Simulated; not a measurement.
# Ba3SrTi4O12: band edges up the ladder, part 2 of 3

Aim: the gap, band edges and levels at named points of Ba3SrTi4O12.

DFT PBE+U, scalar-relativistic, plane waves, PAW. The steps go on from the part before.

## 3. The relaxation

input.yaml reads:

```yaml
crystal:
  lattice:
    - [3.97681207, 3.97681207, -3.99490747]
    - [-3.97681207, 3.97681207, 3.99490747]
    - [3.97681207, -3.97681207, 3.99490747]
  atoms:
    - { symbol: Sr, position: [0.0, 0.0, 0.0] }
    - { symbol: Ba, position: [0.0, 0.5, 0.5] }
    - { symbol: Ba, position: [0.5, 0.5, 0.0] }
    - { symbol: Ba, position: [0.5, 0.0, 0.5] }
    - { symbol: Ti, position: [0.5, 0.495, 0.495] }
    - { symbol: Ti, position: [0.5, 0.995, 0.995] }
    - { symbol: Ti, position: [0.0, 0.995, 0.495] }
    - { symbol: Ti, position: [0.0, 0.495, 0.995] }
    - { symbol: O, position: [0.5, 0.2595, 0.2595] }
    - { symbol: O, position: [0.5, 0.7595, 0.7595] }
    - { symbol: O, position: [0.0, 0.7595, 0.2595] }
    - { symbol: O, position: [0.0, 0.2595, 0.7595] }
    - { symbol: O, position: [0.25, 0.2585, 0.5085] }
    - { symbol: O, position: [0.25, 0.7585, 0.0085] }
    - { symbol: O, position: [0.75, 0.7585, 0.5085] }
    - { symbol: O, position: [0.75, 0.2585, 0.0085] }
    - { symbol: O, position: [0.25, 0.5085, 0.2585] }
    - { symbol: O, position: [0.25, 0.0085, 0.7585] }
    - { symbol: O, position: [0.75, 0.0085, 0.2585] }
    - { symbol: O, position: [0.75, 0.5085, 0.7585] }
basis:
  ecutwfc: 420
kpoints:
  mp_grid: { grid: [6, 6, 6] }
hamiltonian:
  xc: pbe
  hubbard: { sites: [{ species: Ti, l: d, u_eff: 4.0 }] }
scf:
  occupations: { method: gaussian, width: 0.02 }
output:
  forces: true
  stress: true
  eigenvalues: true
  write_density: true
  write_potential: true
  elf: true
  volumetric_format: npy
relax:
  adjacent_minimum: "off"
  f_tol: 0.005
  max_steps: 80
  cell: { stress_tol: 0.05 }
```

Launch:

```
> dft run input.yaml --threads 4 --pin off --max-ram 10240MiB --backend cpu --events-out ev --progress --plain --runs-dir out
```

Log:

```text
Warning: RAYON_NUM_THREADS=4 ignored (pool sized by the plan → 4); use --threads N
Sr: projections on atomic orbitals take those of the free atom [Ar 3d10] 4s2 4p6 5s2, of charge +0.00 (hamiltonian.pseudopotentials.projection_atoms); the dataset's partial waves leave at most 2.8e-6 of an orbital's norm unspanned inside its sphere
Ba: projections on atomic orbitals take those of the free atom [Kr 4d10] 5s2 5p6 6s2, of charge +0.00 (hamiltonian.pseudopotentials.projection_atoms); the dataset's partial waves leave at most 9.7e-6 of an orbital's norm unspanned inside its sphere
Ti: projections on atomic orbitals take those of the free atom [Ne] 3s2 3p6 3d2 4s2, of charge +0.00 (hamiltonian.pseudopotentials.projection_atoms); the dataset's partial waves leave at most 4.1e-7 of an orbital's norm unspanned inside its sphere
O: projections on atomic orbitals take those of the free atom [He] 2s2 2p4, of charge +0.00 (hamiltonian.pseudopotentials.projection_atoms); the dataset's partial waves leave at most 1.9e-8 of an orbital's norm unspanned inside its sphere
Engine: dft, aarch64-unknown-linux-gnu
Pseudopotentials: kind: paw
Pseudopotential: Sr, paw, valence charge 10, recommended cutoff 420 eV (normal), Sr.paw
Pseudopotential: Ba, paw, valence charge 10, recommended cutoff 420 eV (normal), Ba.paw
Pseudopotential: Ti, paw, valence charge 12, recommended cutoff 420 eV (normal), Ti.paw
Pseudopotential: O, paw, valence charge 6, recommended cutoff 420 eV (normal), O.paw
Functional definition: PBE
  parameter kappa = 0.804
  parameter beta = 0.06672455060314922
  exchange = pbe_x(kappa = kappa, mu = beta*pi^2/3)
  correlation = pbe_c(beta = beta)
Crystal: 20 atoms, lattice volume = 252.718 Å³
Basis set: ecut = 420 eV, 4929 PW (Γ), exchange–correlation on 96×96×96 points (8 copies of the dense FFT grid, shifted against one another)
Bands: 100, of which v1, the nominal top of the filled ones, is band 80 counted from 1 (79 counted from 0)
Symmetry: 8 space group operations
Space group: I4mm (ITA 107), of the structure as read, at distance tolerance 6.3e-5 Å
k-points: 30 of 216 (time reversal used)
Non-local potential: Sr, projectors of the file, l = 0: 3, l = 1: 2, l = 2: 2
Non-local potential: Ba, projectors of the file, l = 0: 3, l = 1: 2, l = 2: 2, l = 3: 2
Non-local potential: Ti, projectors of the file, l = 0: 3, l = 1: 2, l = 2: 3, l = 3: 1
Non-local potential: O, projectors of the file, l = 0: 2, l = 1: 2, l = 2: 1
PAW form: soft (Blöchl's): semilocal exchange-correlation on the pseudo side does not see the compensation charge
PAW one-centre angular grid: Sr, 110 points (default); XC on 64 Gauss nodes
PAW one-centre angular grid: Ba, 194 points (default); XC on 64 Gauss nodes
PAW one-centre angular grid: Ti, 590 points (default); XC on 64 Gauss nodes
PAW one-centre angular grid: O, 110 points (default); XC on 64 Gauss nodes
Initial density: superposition of atomic densities (chi_scale 0.1, normalization cell, long waves of neutral atoms under a Hubbard term (reshape's long-wave potential 0.00 eV rms, cloud 2.81 Å wide))
Initial wavefunctions: pseudopotential atomic-orbital guess
Functional: x = pbe(κ = 0.804, μ = 0.2195149727645171), c = pbe(β = 0.06672455060314922)
SCF iter   1: F=—  HF=-38221.943342 eV  |F-HF|=—  |Δ(HF+E_count)|=         —  Δρ=6.08e-2  dr2=1.34e1  ethr=3.10e-3  ⟨swp⟩=6.8  Hψ=13362  notcnv=0  defer=67
preconditioner: auto → Resta (q_TF=auto, 2.528 Å⁻¹)  ε∞=5.2  [insulator: Δε(μ)=3.435 eV  Ē_g=12.463 eV  σ=0.020 eV  W_gap=1.00  n_scr=78 (ndim 8)  ℏωp=25.6 eV  f_vac=0.000  D(μ)=0.00/eV (n_scr^D=0)  ε∞_Penn≈5.2]
SCF iter   2: F=—  HF=-38219.497316 eV  |F-HF|=—  |Δ(HF+E_count)|=    2.45e0  Δρ=3.29e-2  dr2=2.49e0  ethr=3.10e-3  ⟨swp⟩=3.6  Hψ=6318  notcnv=0  defer=372
SCF iter   3: F=—  HF=-38219.235185 eV  |F-HF|=—  |Δ(HF+E_count)|=   2.62e-1  Δρ=1.50e-2  dr2=7.38e-1  ethr=1.56e-3  ⟨swp⟩=2.4  Hψ=4320  notcnv=0  defer=372
SCF iter   4: F=—  HF=-38219.197415 eV  |F-HF|=—  |Δ(HF+E_count)|=   3.78e-2  Δρ=6.68e-3  dr2=1.02e-1  ethr=4.61e-4  ⟨swp⟩=3.0  Hψ=4940  notcnv=0  defer=372
SCF iter   5: F=—  HF=-38219.202404 eV  |F-HF|=—  |Δ(HF+E_count)|=   4.99e-3  Δρ=1.76e-3  dr2=7.59e-3  ethr=6.40e-5  ⟨swp⟩=3.1  Hψ=5422  notcnv=0  defer=386
SCF iter   6: F=—  HF=-38219.204427 eV  |F-HF|=—  |Δ(HF+E_count)|=   2.02e-3  Δρ=5.82e-4  dr2=7.99e-4  ethr=4.75e-6  ⟨swp⟩=2.0  Hψ=5182  notcnv=0  defer=386
SCF iter   7: F=—  HF=-38219.204536 eV  |F-HF|=—  |Δ(HF+E_count)|=   1.09e-4  Δρ=2.95e-4  dr2=2.18e-4  ethr=4.99e-7  ⟨swp⟩=2.0  Hψ=4452  notcnv=0  defer=386
SCF iter   8: F=—  HF=-38219.204523 eV  |F-HF|=—  |Δ(HF+E_count)|=   1.32e-5  Δρ=5.57e-5  dr2=8.97e-6  ethr=1.36e-7  ⟨swp⟩=2.0  Hψ=3827  notcnv=0  defer=386
SCF iter   9: F=—  HF=-38219.204292 eV  |F-HF|=—  |Δ(HF+E_count)|=   2.31e-4  Δρ=2.69e-5  dr2=2.26e-6  ethr=5.61e-9  ⟨swp⟩=2.0  Hψ=4977  notcnv=0  defer=386
SCF iter  10: F=—  HF=-38219.204292 eV  |F-HF|=—  |Δ(HF+E_count)|=   1.72e-8  Δρ=1.76e-5  dr2=7.19e-7  ethr=1.41e-9  ⟨swp⟩=2.0  Hψ=4402  notcnv=0  defer=386
SCF iter  11: F=-38219.204291 eV  HF=-38219.204291 eV  |F-HF|=5.54e-9  |Δ(HF+E_count)|=   1.13e-7  Δρ=2.59e-6  dr2=1.24e-8  ethr=6.25e-11  ⟨swp⟩=18.8  Hψ=30085  notcnv=0
SCF 1 converged in 11 iterations: F = -38219.204291 eV  dr2 = 1.24e-8
relax step   1: F+E_penalty+E_count = -38219.20429145 eV  Δ(F+E_penalty+E_count) = +0.000e0 eV  max|allowed force component| = 2.631e-1 eV/Å  Δτ_max = 0.0000 Å  P = +4.267 GPa  Ω = 252.718 Å³  (11 SCF iters, dr2 threshold 1.00e-7 eV, accepted)
[... from here on, the SCF cycles and remarks between the steps are left out ...]
relax step   2: F+E_penalty+E_count = -38219.26225690 eV  Δ(F+E_penalty+E_count) = -5.797e-2 eV  max|allowed force component| = 2.607e-1 eV/Å  Δτ_max = 0.0644 Å  P = -0.577 GPa  Ω = 259.853 Å³  energy of the carried Pulay correction = -2.410e-2 eV  (7 SCF iters, dr2 threshold 2.00e-6 eV, accepted)
relax step   3: F+E_penalty+E_count = -38219.29651820 eV  Δ(F+E_penalty+E_count) = -3.426e-2 eV  max|allowed force component| = 2.292e-1 eV/Å  Δτ_max = 0.0492 Å  P = -0.028 GPa  Ω = 258.963 Å³  energy of the carried Pulay correction = -2.113e-2 eV  (7 SCF iters, dr2 threshold 2.00e-6 eV, accepted)
relax step   4: F+E_penalty+E_count = -38219.30210245 eV  Δ(F+E_penalty+E_count) = -5.584e-3 eV  max|allowed force component| = 6.354e-2 eV/Å  Δτ_max = 0.0301 Å  P = +0.112 GPa  Ω = 258.757 Å³  energy of the carried Pulay correction = -2.044e-2 eV  (6 SCF iters, dr2 threshold 2.00e-6 eV, accepted)
relax step   5: F+E_penalty+E_count = -38219.30286768 eV  Δ(F+E_penalty+E_count) = -7.652e-4 eV  max|allowed force component| = 4.200e-2 eV/Å  Δτ_max = 0.0056 Å  P = +0.126 GPa  Ω = 258.779 Å³  energy of the carried Pulay correction = -2.051e-2 eV  (6 SCF iters, dr2 threshold 2.70e-7 eV, accepted)
relax step   6: F+E_penalty+E_count = -38219.30332448 eV  Δ(F+E_penalty+E_count) = -4.568e-4 eV  max|allowed force component| = 3.059e-2 eV/Å  Δτ_max = 0.0142 Å  P = +0.150 GPa  Ω = 259.193 Å³  energy of the carried Pulay correction = -2.190e-2 eV  (7 SCF iters, dr2 threshold 2.20e-7 eV, accepted)
relax step   7: F+E_penalty+E_count = -38219.30272380 eV  Δ(F+E_penalty+E_count) = +6.007e-4 eV  max|allowed force component| = 3.873e-3 eV/Å  Δτ_max = 0.0103 Å  P = -0.037 GPa  Ω = 259.704 Å³  energy of the carried Pulay correction = -2.360e-2 eV  (6 SCF iters, dr2 threshold 3.38e-7 eV, accepted)
relax step   8: F+E_penalty+E_count = -38219.30296382 eV  Δ(F+E_penalty+E_count) = -2.400e-4 eV  max|allowed force component| = 1.551e-3 eV/Å  Δτ_max = 0.0033 Å  P = +0.000 GPa  Ω = 259.649 Å³  energy of the carried Pulay correction = -2.342e-2 eV  (6 SCF iters, dr2 threshold 1.06e-8 eV, accepted)
relax step   9: F+E_penalty+E_count = -38219.33093380 eV  Δ(F+E_penalty+E_count) = -2.797e-2 eV  max|allowed force component| = 1.576e-3 eV/Å  Δτ_max = 0.0000 Å  P = +0.190 GPa  Ω = 259.649 Å³  stress off target by 2.70e-1 GPa  SCF on the basis re-selected at this cell (its energy is not comparable with the rows above)  (7 SCF iters)
relax step  10: F+E_penalty+E_count = -38219.32972372 eV  Δ(F+E_penalty+E_count) = +1.210e-3 eV  max|allowed force component| = 2.574e-3 eV/Å  Δτ_max = 0.0070 Å  P = +0.010 GPa  Ω = 260.161 Å³  energy of the carried Pulay correction = -1.722e-3 eV  (6 SCF iters, dr2 threshold 1.83e-7 eV, accepted)
relax step  11: F+E_penalty+E_count = -38219.32946636 eV  Δ(F+E_penalty+E_count) = +2.574e-4 eV  max|allowed force component| = 1.251e-2 eV/Å  Δτ_max = 0.0066 Å  P = +0.035 GPa  Ω = 260.238 Å³  energy of the carried Pulay correction = -1.981e-3 eV  (9 SCF iters, accepted)
relax step  12: F+E_penalty+E_count = -38219.32941703 eV  Δ(F+E_penalty+E_count) = +4.933e-5 eV  max|allowed force component| = 1.187e-3 eV/Å  Δτ_max = 0.0034 Å  P = +0.000 GPa  Ω = 260.262 Å³  energy of the carried Pulay correction = -2.063e-3 eV  (7 SCF iters, dr2 threshold 9.78e-9 eV, accepted)
relax step  13: F+E_penalty+E_count = -38219.33145841 eV  Δ(F+E_penalty+E_count) = -2.041e-3 eV  max|allowed force component| = 1.208e-3 eV/Å  Δτ_max = 0.0000 Å  P = +0.007 GPa  Ω = 260.262 Å³  stress off target by 1.94e-2 GPa  SCF on the basis re-selected at this cell (its energy is not comparable with the rows above)  (5 SCF iters)
basis re-selected at this cell: Δ(F+E_penalty+E_count) = -2.041e-3 eV, ΔP = +0.007 GPa vs the last step (what re-selecting the basis moved, of the pressure what is left beyond the Pulay correction that the steps carried, after the strain that the cell walked since its last selection, with what the two solves' SCF thresholds leave and, on support functions, any second-order correction that the steps lacked; it is no measure of the basis error at this ecutwfc). This SCF's stress stands 1.94e-2 GPa from its target on what of the cell is left free (relax.cell.stress_tol is 5.00e-2 GPa) and its largest allowed force component is 1.21e-3 eV/Å (relax.f_tol is 5.00e-3 eV/Å): within both
SCF converged after 5 iterations
Free energy (F): -38219.331458 eV
Harris-Foulkes:  -38219.331458 eV  (|F-HF|=1.60e-10)
Internal energy: -38219.331458 eV  (E = F + TS)
E sigma→0 (E₀):  -38219.331458 eV
Fermi energy:    11.166616 eV
--- Per-component energies (eV) ---
  E_band       = -706.441580
  E_kinetic    = 3947.828004
  E_local      = -8852.211752  (includes V_loc(G=0)·N_el)
  E_nonlocal   = 952.549133
  E_hartree    = 3339.811281
  E_xc         = -1969.487500
  E_vxc        = -2208.569078  (∫ρ·V_xc dr)
  E_hubbard    = 13.452588  (on-site DFT+U / exact-exchange correction)
  E_vhub       = 9.370817  (the Hubbard potential's part of the band-sum identity)
  E_paw        = -24443.330750  (= ΣΔE_a)
  E_vpaw       = -1235.061071  (= ΣTr[D̂ρ^β])
  E_aug_tail   = 0.029913  (compensation charges beyond the density's cutoff)
  E_ewald      = -11207.972374
  E_smearing   = -0.000000  (= −TS)
  E_closure    = 0.000000  (closes the sum)
  Σ components = -38219.331458   (vs F -38219.331458, Δ=0.00e0)
--- Forces (eV/Å), atoms counted from 1 ---
  atom   1  Sr    -0.00000000    -0.00000000     0.00000767
  atom   2  Ba    -0.00000000     0.00000000     0.00120830
  atom   3  Ba    -0.00000000     0.00000000    -0.00088010
  atom   4  Ba    -0.00000000     0.00000000    -0.00088010
  atom   5  Ti     0.00002162     0.00002162     0.00005316
  atom   6  Ti    -0.00002162    -0.00002162     0.00005316
  atom   7  Ti     0.00002162    -0.00002162     0.00005316
  atom   8  Ti    -0.00002162     0.00002162     0.00005316
  atom   9  O     -0.00001676    -0.00001676     0.00014327
  atom  10  O      0.00001676     0.00001676     0.00014327
  atom  11  O     -0.00001676     0.00001676     0.00014327
  atom  12  O      0.00001676    -0.00001676     0.00014327
  atom  13  O     -0.00048918    -0.00000000    -0.00008365
  atom  14  O      0.00049685     0.00000000     0.00002325
  atom  15  O     -0.00049685     0.00000000     0.00002325
  atom  16  O      0.00048918     0.00000000    -0.00008365
  atom  17  O      0.00000000    -0.00048918    -0.00008365
  atom  18  O      0.00000000     0.00049685     0.00002325
  atom  19  O      0.00000000     0.00048918    -0.00008365
  atom  20  O      0.00000000    -0.00049685     0.00002325
  max |Σ_I F_I| component: 8.58e-8 eV/Å
--- Stress (GPa, compression-positive) ---
        0.000508      -0.000000       0.000000
       -0.000000       0.000508       0.000000
        0.000000      -0.000000       0.019400
  P = ⅓ Tr σ = 0.0068 GPa (0.068 kbar)
--- Band table (eV; the first three rows and the last of 30) ---
  k-point 0: bands = ["-47.6819", "-47.6800", "-47.6800", "-47.6798", "-23.9238", "-23.9238", "-23.8922", "-23.8881", "-23.8875", "-23.8865", "-23.8865", "-23.8848", "-23.8453", "-23.8453", "-23.8433", "-23.8407", "-22.8641", "-14.8123", "-14.6633", "-14.6556", "-7.0042", "-6.5387", "-6.5126", "-6.5126", "-6.4041", "-6.4041", "-6.3334", "-6.1988", "-6.1988", "-6.1922", "-6.1789", "-6.1096", "-4.6558", "-4.6558", "-4.6557", "-0.1403", "-0.1403", "-0.0597", "-0.0597", "-0.0574", "-0.0520", "0.2090", "0.2238", "0.2238", "5.5599", "5.6226", "5.6226", "5.9318", "6.1679", "6.1699", "6.1748", "6.1973", "6.1973", "7.3701", "7.3862", "7.4040", "7.4040", "7.4332", "7.4671", "7.4671", "7.5836", "7.5836", "8.0449", "8.1219", "8.1466", "8.6950", "8.6950", "8.7518", "8.7518", "8.7723", "8.8197", "9.0627", "9.0627", "9.1001", "9.5067", "9.6067", "9.6067", "9.7968", "9.8164", "9.9790", "12.3050", "12.5213", "12.5213", "13.7303", "13.7444", "13.7640", "13.7693", "13.7693", "13.7827", "13.7827", "13.8591", "14.0006", "14.0060", "14.0932", "14.3443", "14.6104", "14.6104", "15.0065", "15.2119", "16.5642"]
[... 3 lines left out ...]
Occupation matrices written to <dir>
--- Relaxed structure (11 steps of the walk, 11 accepted, 2 SCFs on fresh bases) ---
  F+E_penalty+E_count = -38219.33145841 eV   max|allowed force component| = 1.208e-3 eV/Å   (the final SCF, on the basis selected at the relaxed cell)
  cell:  # Å, volume = 260.2620 Å³
    - [3.997113912053275, 3.997113912053275, -4.072468024990482]
    - [-3.997113912053275, 3.997113912053275, 4.072468024990482]
    - [3.997113912053275, -3.997113912053275, 4.072468024990482]
  atoms:
    - { symbol: Sr, position: [-1.7039436258848638e-22, -0.008867593550196402, -0.008867593550196402] }
    - { symbol: Ba, position: [-1.7039436259038372e-22, 0.49999745102316395, 0.49999745102316395] }
    - { symbol: Ba, position: [0.5, 0.49951879664064575, -0.00048120335935428015] }
    - { symbol: Ba, position: [0.5, -0.00048120335935427993, 0.49951879664064575] }
    - { symbol: Ti, position: [0.4985560009875132, 0.4924203993137023, 0.4924203993137023] }
    - { symbol: Ti, position: [0.5014439990124868, 0.9938643983261892, 0.9938643983261891] }
    - { symbol: Ti, position: [0.0, 0.9938643983261892, 0.49242039931370224] }
    - { symbol: Ti, position: [0.0, 0.49242039931370224, 0.9938643983261892] }
    - { symbol: O, position: [0.4937343248964141, 0.25993107242484315, 0.2599310724248432] }
    - { symbol: O, position: [0.5062656751035857, 0.766196747528429, 0.766196747528429] }
    - { symbol: O, position: [0.0, 0.766196747528429, 0.25993107242484337] }
    - { symbol: O, position: [0.0, 0.25993107242484337, 0.766196747528429] }
    - { symbol: O, position: [0.24935737942641026, 0.25847939189372116, 0.5078367713201314] }
    - { symbol: O, position: [0.247626299200715, 0.7592724366211323, 0.006898735821847413] }
    - { symbol: O, position: [0.752373700799285, 0.7592724366211323, 0.5116461374204173] }
    - { symbol: O, position: [0.7506426205735899, 0.25847939189372116, 0.009122012467310842] }
    - { symbol: O, position: [0.24935737942641026, 0.5078367713201314, 0.25847939189372116] }
    - { symbol: O, position: [0.24762629920071505, 0.006898735821847413, 0.7592724366211323] }
    - { symbol: O, position: [0.7506426205735898, 0.009122012467310814, 0.25847939189372104] }
    - { symbol: O, position: [0.752373700799285, 0.5116461374204173, 0.7592724366211323] }
```

Run time: 7.7 min. Hardware: 4 threads of Arm Neoverse V1, shared host; peak memory 1.5 GiB.

Relaxation path:

```
step  E - E(step 1) (eV/cell)  largest force component (eV/Å)  pressure (GPa)  volume (Å³)
   1                   0.0000                          0.2631            4.27       252.72
   2                  -0.0580                          0.2607           -0.58       259.85
   3                  -0.0922                          0.2292           -0.03       258.96
   4                  -0.0978                          0.0635            0.11       258.76
   5                  -0.0986                          0.0420            0.13       258.78
   6                  -0.0990                          0.0306            0.15       259.19
   7                  -0.0984                          0.0039           -0.04       259.70
   8                  -0.0987                          0.0016            0.00       259.65
   9                  -0.1266                          0.0016            0.19       259.65
  10                  -0.1254                          0.0026            0.01       260.16
  11                  -0.1252                          0.0125            0.03       260.24
  12                  -0.1251                          0.0012            0.00       260.26
  13                  -0.1272                          0.0012            0.01       260.26
```

Step 1 is the start. Steps 9, 13 each repeat the geometry before them on a plane-wave basis chosen anew, so the energy can jump there without any move.

Lengths and angles in the start's conventional setting:

|  | before | after | change |
| --- | --- | --- | --- |
| a (Å) | 7.954 | 7.994 | +0.5 % |
| b (Å) | 7.954 | 7.994 | +0.5 % |
| c (Å) | 7.990 | 8.145 | +1.9 % |
| volume (Å³/atom) | 12.64 | 13.01 | +3.0 % |
| shortest distance (Å) | 1.882 | 1.874 | -0.4 % |
| space group (0.01 Å) | I4mm | I4mm | same |

The run keeps the 8 symmetry operations of the start, so it could not have lowered the symmetry.

Axes a, b and c in the maps are those of this run's conventional cell (a, b, c = 7.994, 7.994, 8.145 Å).

Density in a lattice plane of the grid's cell (edges 7.99 and 8.14 Å, at 0.000 of the third edge), which holds Sr and Ba and O.

Ten even steps from ' ' (0.03 e/Å³) to '@' (7.60 e/Å³):
```
----::              ..........              ::--
::..                  ......                  ..
            ..                      ..          
        ..==##==..              ..==##==..      
        ::##@@**..              ..**@@##::      
          ::==::                  ::==::        
                                                
....                  ......                  ..
......              ..........              ....
    ..              ..      ..              ..  
......              ..........              ....
....                  ......                  ..
            ..                      ..          
        ..==**==..              ..==**==..      
        ..**@@**..              ..**@@**..      
          ::==::                  ::==::        
                                                
..                    ......                    
----..              ..........              ..--
..--::              ..      ..              ::--
```
Columns run along the first of these edges and rows up along the second, over one cell in 24 and 20 even steps from the bottom left corner. Atoms in the plane (fractional): Sr at (0.00, 0.99), Ba at (0.00, 0.50), Ba at (0.50, 0.50), Ba at (0.50, 1.00), O at (0.25, 0.26), O at (0.25, 0.76), O at (0.75, 0.76), O at (0.75, 0.26).

ELF in the same plane.

Ten even steps from '0' (0.00) to '9' (0.88):
```
489600002996269920000698
997113421389998302431179
430168985125752158986103
001698788400000488789610
002797279610001697279720
000489898300000389898400
752037873025762037873025
999401110499999401110499
269930003996269930003996
018940004981018940004981
269920002996269920002996
998312421389998312421389
752158985125752158985125
000488788400000488788500
001797279610001697279710
001589898400000489898510
210157873025752037875101
995001210499999401210059
899600003996269930000699
049810004981018940001894
```
Columns run along the first of these edges and rows up along the second, over one cell in 24 and 20 even steps from the bottom left corner. Atoms in the plane (fractional): Sr at (0.00, 0.99), Ba at (0.00, 0.50), Ba at (0.50, 0.50), Ba at (0.50, 1.00), O at (0.25, 0.26), O at (0.25, 0.76), O at (0.75, 0.76), O at (0.75, 0.26).

Both are smooth fields of the valence electrons: close to the nuclei they are not physical.

Maxima of ELF outside the ion cores: 0.83 in the shell around O, 0.6 Å from O; 0.83 beside O, off the lines to its neighbours, 0.6 Å from O.

(Part 2 of 3 ends here.)
